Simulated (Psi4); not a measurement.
**SnH2 (SMILES [H][Sn][H]): FNO-MP4/def2-SVPD (core potential, occ tolerance 1e-05)**

Aim: the energy change on altering one bond length of SnH2 at FNO-MP4/def2-SVPD (core potential, occ tolerance 1e-05), from 2 runs. 

The results are computed with Psi4 1.11.

6 further runs of the same task are left out: 6 set aside as unsound or not needed.

**1. The system as given**

SnH2: 3 atoms, total charge 0, spin state singlet. SMILES: `[H][Sn][H]`. Geometry: a GFN2-xTB relaxation, a rough one for these elements and not checked as a minimum.

Bond lengths: Sn1–H2 1.800 Å, Sn1–H3 1.800 Å. Angles: H2–Sn1–H3 87.0°.

**2. The energy at FNO-MP4/def2-SVPD (core potential, occ tolerance 1e-05)**

h2sn.xyz

```xyz
3
H2Sn
Sn     0.005160    -0.008860    -0.870070
H      1.236480    -0.017770     0.442810
H     -1.241640     0.026630     0.427260
```

h2sn.py

```python
import psi4

psi4.set_memory('1600 MB')
psi4.set_num_threads(1)
psi4.core.set_output_file('psi4.out', False)

with open('h2sn.xyz') as f:
    atoms = ''.join(f.readlines()[2:])
geom = psi4.geometry('0 1\n' + atoms + '')

options = {'basis': 'def2-SVPD', 'scf_type': 'direct', 'num_frozen_docc': 4, 'occ_tolerance': 1e-05}
psi4.set_options(options)

E, wfn = psi4.energy('fno-mp4', return_wfn=True)
print('E =', round(E, 9))
```

The run is started by

```
$ python h2sn.py
```

psi4.out:

```text
[...]
    !!!  WARNING: ECP capability is in beta. Please check occupations closely.  !!!
[...]
  Running in cs symmetry.
[...]
  Nuclear repulsion =   13.150224996113385
[...]
  Multiplicity = 1
[...]
  Nalpha       = 12
  Nbeta        = 12
[...]
    Number of basis functions: 48
[...]
   @DF-RHF iter   1:  -214.42194234817353   -1.44531e+00   7.61105e-03 DIIS/ADIIS
[...]
   @RHF iter  14:  -214.46703732923413   -3.55271e-12   9.89073e-09 DIIS
[...]
    Orbital Energies [Eh]
    ---------------------
    Doubly Occupied:
       1Ap    -5.863937     1App   -4.058357     2Ap    -4.048533
       3Ap    -4.044723     4Ap    -1.324366     2App   -1.320174
       3App   -1.315964     5Ap    -1.310002     6Ap    -1.304419
       7Ap    -0.611311     8Ap    -0.400108     9Ap    -0.322912
[...]
  @RHF Final Energy:  -214.46703732923413
   => Energetics <=
    Nuclear Repulsion Energy =             13.1502249961133852
    One-Electron Energy =                -403.3849165864989459
    Two-Electron Energy =                 175.7676542611514492
    Total Energy =                       -214.4670373292341310
[...]
 Multipole Moments:
 ------------------------------------------------------------------------------------
     Multipole            Electronic (a.u.)      Nuclear  (a.u.)        Total (a.u.)
 ------------------------------------------------------------------------------------
 L = 1.  Multiply by 2.5417464519 to convert [e a0] to [Debye]
 Dipole X            :         -0.0258350            0.0241694           -0.0016656
 Dipole Y            :         -4.2720068            3.9541868           -0.3178200
 Dipole Z            :          0.0000000            0.0000000            0.0000000
 Magnitude           :                                                    0.3178244
[...]
      * MP2 total energy:                   -214.573772691916
[...]
      * MP2 total energy:                   -214.573772691916
[...]
      * MP3 total energy:                   -214.593055225077
[...]
```

Standard output:

```text
E = -214.600586769
```

It took 4.2 s on 1 thread of Intel Xeon Platinum 8375C at 2.90GHz (Ice Lake), shared host; peak memory 0.2 GiB.

**3. The distorted shape at the same level**

job.dat

```
memory 1.6 GB

molecule geom {
  Sn
  H 1 r2
  H 1 r3 2 a3

  r2 = 1.799967
  r3 = 3.0594
  a3 = 87.03228
}

set {
  basis def2-SVPD
  scf_type direct
  num_frozen_docc 4
  occ_tolerance 1e-05
}

e, wfn = energy("fno-mp4", return_wfn=True)
```

The run is started by

```
$ psi4 job.dat job.out -n 1
```

job.out:

```text
[...]
    !!!  WARNING: ECP capability is in beta. Please check occupations closely.  !!!
[...]
  Running in cs symmetry.
[...]
  Nuclear repulsion =   10.425700479089718
[...]
  Multiplicity = 1
[...]
  Nalpha       = 12
  Nbeta        = 12
[...]
    Number of basis functions: 48
[...]
   @DF-RHF iter   1:  -214.32236916744733   -1.42466e+00   7.23498e-03 DIIS/ADIIS
[...]
   @RHF iter  16:  -214.36628544198166   -7.67386e-13   3.24029e-09 DIIS
[...]
    Orbital Energies [Eh]
    ---------------------
    Doubly Occupied:
       1Ap    -5.917646     1App   -4.109926     2Ap    -4.103501
       3Ap    -4.097475     4Ap    -1.375071     2App   -1.373675
       3App   -1.366606     5Ap    -1.361760     6Ap    -1.359317
       7Ap    -0.608308     8Ap    -0.382636     9Ap    -0.276238
[...]
  @RHF Final Energy:  -214.36628544198166
   => Energetics <=
    Nuclear Repulsion Energy =             10.4257004790897181
    One-Electron Energy =                -396.9196550147275957
    Two-Electron Energy =                 172.1276690936562375
    Total Energy =                       -214.3662854419816597
[...]
 Multipole Moments:
 ------------------------------------------------------------------------------------
     Multipole            Electronic (a.u.)      Nuclear  (a.u.)        Total (a.u.)
 ------------------------------------------------------------------------------------
 L = 1.  Multiply by 2.5417464519 to convert [e a0] to [Debye]
 Dipole X            :          6.6825044           -4.6282106            2.0542938
 Dipole Y            :          3.1825011           -2.9665573            0.2159439
 Dipole Z            :          0.0000000            0.0000000            0.0000000
 Magnitude           :                                                    2.0656124
[...]
      * MP2 total energy:                   -214.479582678608
[...]
      * MP2 total energy:                   -214.479582678608
[...]
      * MP3 total energy:                   -214.504447575380
[...]
```

It took 3.9 s on 1 thread of Intel Xeon Platinum 8375C at 2.90GHz (Ice Lake), shared host; peak memory 0.2 GiB.

**4. Outcome**

Level: FNO-MP4/def2-SVPD (core potential, occ tolerance 1e-05), 4 core orbitals frozen.

| quantity | value |
| --- | --- |
| first shape: total energy | -214.60059 Eh |
| first shape: HOMO energy (Hartree–Fock orbitals) | -8.79 eV |
| first shape: LUMO energy (Hartree–Fock orbitals) | -0.12 eV |
| first shape: HOMO–LUMO gap (Hartree–Fock orbitals) | 8.67 eV |
| first shape: correlation energy (4 core orbitals frozen) | -133.5 mEh |
| distorted shape: total energy | -214.51688 Eh |
| distorted shape: HOMO energy (Hartree–Fock orbitals) | -7.52 eV |
| distorted shape: LUMO energy (Hartree–Fock orbitals) | -0.85 eV |
| distorted shape: HOMO–LUMO gap (Hartree–Fock orbitals) | 6.67 eV |
| distorted shape: correlation energy (4 core orbitals frozen) | -150.6 mEh |
| energy change with the Sn1–H3 bond stretched from 1.800 to 3.059 Å | 2.278 eV |

**Reading.** One bond (distorted shape) is far stretched, which a spin-restricted single reference describes badly; perturbation theory on it can break down and give far too much correlation. With the Sn1–H3 bond stretched from 1.800 to 3.059 Å the energy rises by 2.28 eV (53 kcal/mol). The first shape isn't relaxed at this level, so the change isn't measured from a minimum. A restricted reference can't describe the breaking bond well at this length.
